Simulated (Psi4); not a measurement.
**SiH2Br2 (dibromosilane) at MN15/def2-TZVP (sweep point 8)**

Aim: the vertical ionisation energy of SiH2Br2 (dibromosilane) at MN15/def2-TZVP (sweep point 8), from 2 runs. 

Program for the calculation: Psi4 1.11.

8 further runs of the same task are left out: 2 for a known fault of the program, 4 that didn't finish, 2 set aside as unsound or not needed.

## Step 1: The molecule

The species is SiH2Br2 (5 atoms), meant as a singlet with charge 0. SMILES: `Br[SiH2]Br`. Geometry: relaxed at PBE0-D4/def2-TZVP.

Bond lengths: Br1–Si2 2.207 Å, Si2–Br3 2.207 Å, Si2–H4 1.476 Å, Si2–H5 1.476 Å. Angles: Br1–Si2–Br3 110.8°, Br1–Si2–H4 108.4°, Br1–Si2–H5 108.4°, Br3–Si2–H4 108.4°, Br3–Si2–H5 108.4°, H4–Si2–H5 112.5°.

## Step 2: A single-point energy at MN15/def2-TZVP (sweep point 8)

The input, br2h2si.dat:

```
memory 1600 mb

molecule mol {
  0 1
  Br    -1.672690    -1.239290     0.362310
  Si     0.158230    -0.046290     0.054680
  Br    -0.295570     1.814160    -1.042010
  H      1.103430    -0.843230    -0.751710
  H      0.706590     0.314640     1.376730
  units angstrom
  symmetry c1
}

set {
  basis def2-TZVP
  reference rks
  puream true
  scf_type pk
  dft_radial_points 99
  dft_spherical_points 590
}

E, wfn = energy('mn15', return_wfn=True)
```

Command:

```sh
$ psi4 br2h2si.dat br2h2si.out -n 1
```

br2h2si.out:

```text
[...]
  Running in c1 symmetry.
[...]
  Nuclear repulsion =  448.279262821226382
[...]
  Multiplicity = 1
[...]
  Nalpha       = 43
  Nbeta        = 43
[...]
    Number of basis functions: 145
[...]
   @RKS iter   1: -5439.03681759263145   -2.38740e+00   1.45860e-02 ADIIS/DIIS
[...]
   @RKS iter   8: -5439.65753552517435   -4.20478e-08   3.44193e-07 DIIS
[...]
    Orbital Energies [Eh]
    ---------------------
    Doubly Occupied:
       1A   -480.027461     2A   -480.027450     3A    -65.337550
       4A    -61.278010     5A    -61.277991     6A    -55.928404
       7A    -55.928393     8A    -55.924732     9A    -55.924721
      10A    -55.924546    11A    -55.924534    12A     -8.302016
      13A     -8.302002    14A     -6.401712    15A     -6.401701
      16A     -6.393759    17A     -6.393748    18A     -6.393314
      19A     -6.393303    20A     -5.228647    21A     -3.753067
      22A     -3.751007    23A     -3.747858    24A     -2.693503
      25A     -2.693492    26A     -2.691299    27A     -2.691288
      28A     -2.690959    29A     -2.690948    30A     -2.684674
      31A     -2.684671    32A     -2.684664    33A     -2.684660
      34A     -0.839740    35A     -0.816009    36A     -0.581959
[...]
  @RKS Final Energy: -5439.65753552517435
   => Energetics <=
    Nuclear Repulsion Energy =            448.2792628212263821
    One-Electron Energy =               -8458.4832756718551536
    Two-Electron Energy =                2687.2724016018469229
    DFT Exchange-Correlation Energy =    -116.7259242763926466
    Empirical Dispersion Energy =           0.0000000000000000
    VV10 Nonlocal Energy =                  0.0000000000000000
    Total Energy =                      -5439.6575355251743531
[...]
 Multipole Moments:
 ------------------------------------------------------------------------------------
     Multipole            Electronic (a.u.)      Nuclear  (a.u.)        Total (a.u.)
 ------------------------------------------------------------------------------------
 L = 1.  Multiply by 2.5417464519 to convert [e a0] to [Debye]
 Dipole X            :         -6.0400430            6.4150284            0.3749854
 Dipole Y            :          1.7640607           -1.8737448           -0.1096840
 Dipole Z            :         -2.0857767            2.2153550            0.1295783
 Magnitude           :                                                    0.4116250
[...]
```

Run time: 38 s. Hardware: 1 thread of Intel Xeon at 2.70GHz, shared host; peak memory 1.2 GiB.

## Step 3: The doublet cation, same level

The input, input.inp:

```
memory 1.6 GB

molecule molecule1 {
  1 2
  Br    -1.672690    -1.239290     0.362310
  Si     0.158230    -0.046290     0.054680
  Br    -0.295570     1.814160    -1.042010
  H      1.103430    -0.843230    -0.751710
  H      0.706590     0.314640     1.376730
  units angstrom
  symmetry c1
}

set basis def2-TZVP
set reference uks
set puream true
set scf_type pk
set dft_radial_points 99
set dft_spherical_points 590
set maxiter 100

energy('mn15')
```

Command:

```sh
$ psi4 input.inp input.out -n 1
```

input.out:

```text
[...]
  Running in c1 symmetry.
[...]
  Nuclear repulsion =  448.279262821226382
[...]
  Multiplicity = 2
[...]
  Nalpha       = 43
  Nbeta        = 42
[...]
    Number of basis functions: 145
[...]
   @UKS iter   1: -5438.72084411379819   -2.07143e+00   1.40938e-02 DIIS/ADIIS
[...]
   @UKS iter  10: -5439.25951361699481   -1.71173e-07   5.46742e-07 DIIS
[...]
   @S^2 Observed:                7.551249496E-01
[...]
    Orbital Energies [Eh]
    ---------------------
    Alpha Occupied:
       1A   -480.270571     2A   -480.270531     3A    -65.553723
       4A    -61.520137     5A    -61.520093     6A    -56.169218
       7A    -56.169178     8A    -56.168808     9A    -56.168765
      10A    -56.165218    11A    -56.165178    12A     -8.542567
      13A     -8.542525    14A     -6.640022    15A     -6.639976
      16A     -6.639652    17A     -6.639614    18A     -6.630829
      19A     -6.630790    20A     -5.445924    21A     -3.969963
      22A     -3.968146    23A     -3.965380    24A     -2.934234
      25A     -2.934192    26A     -2.934076    27A     -2.934034
      28A     -2.927334    29A     -2.927297    30A     -2.927123
      31A     -2.927079    32A     -2.924989    33A     -2.924949
      34A     -1.072388    35A     -1.050199    36A     -0.803085
[...]
  @UKS Final Energy: -5439.25951361699481
   => Energetics <=
    Nuclear Repulsion Energy =            448.2792628212263821
    One-Electron Energy =               -8438.3866692003211938
    Two-Electron Energy =                2667.3823686920968612
    DFT Exchange-Correlation Energy =    -116.5344759299965887
    Empirical Dispersion Energy =           0.0000000000000000
    VV10 Nonlocal Energy =                  0.0000000000000000
    Total Energy =                      -5439.2595136169948091
[...]
 Multipole Moments:
 ------------------------------------------------------------------------------------
     Multipole            Electronic (a.u.)      Nuclear  (a.u.)        Total (a.u.)
 ------------------------------------------------------------------------------------
 L = 1.  Multiply by 2.5417464519 to convert [e a0] to [Debye]
 Dipole X            :         -5.5395282            6.4150284            0.8755001
 Dipole Y            :          1.6184845           -1.8737448           -0.2552602
 Dipole Z            :         -1.9132632            2.2153550            0.3020918
 Magnitude           :                                                    0.9606861
[...]
```

It took 70 s on 1 thread of Intel Xeon at 2.70GHz, shared host; peak memory 1.2 GiB.

## Step 4: What came out

Level: MN15/def2-TZVP (sweep point 8).

| quantity | value |
| --- | --- |
| singlet SiH2Br2: total energy | -5439.65754 Eh |
| singlet SiH2Br2: dipole moment | 1.05 D |
| singlet SiH2Br2: HOMO energy | -9.33 eV |
| singlet SiH2Br2: LUMO energy | -0.06 eV |
| singlet SiH2Br2: HOMO–LUMO gap | 9.27 eV |
| doublet cation: total energy | -5439.25951 Eh |
| doublet cation: HOMO energy (highest over α and β) | -14.49 eV |
| doublet cation: LUMO energy (lowest over α and β) | -12.33 eV |
| doublet cation: ⟨S²⟩ | 0.755 |
| vertical ionisation energy (to the doublet cation) | 10.831 eV |

**Reading.** Removing an electron at fixed nuclei costs 10.83 eV (1045 kJ/mol). The negative HOMO energy of the first species, 9.33 eV, lies 1.50 eV below that difference.
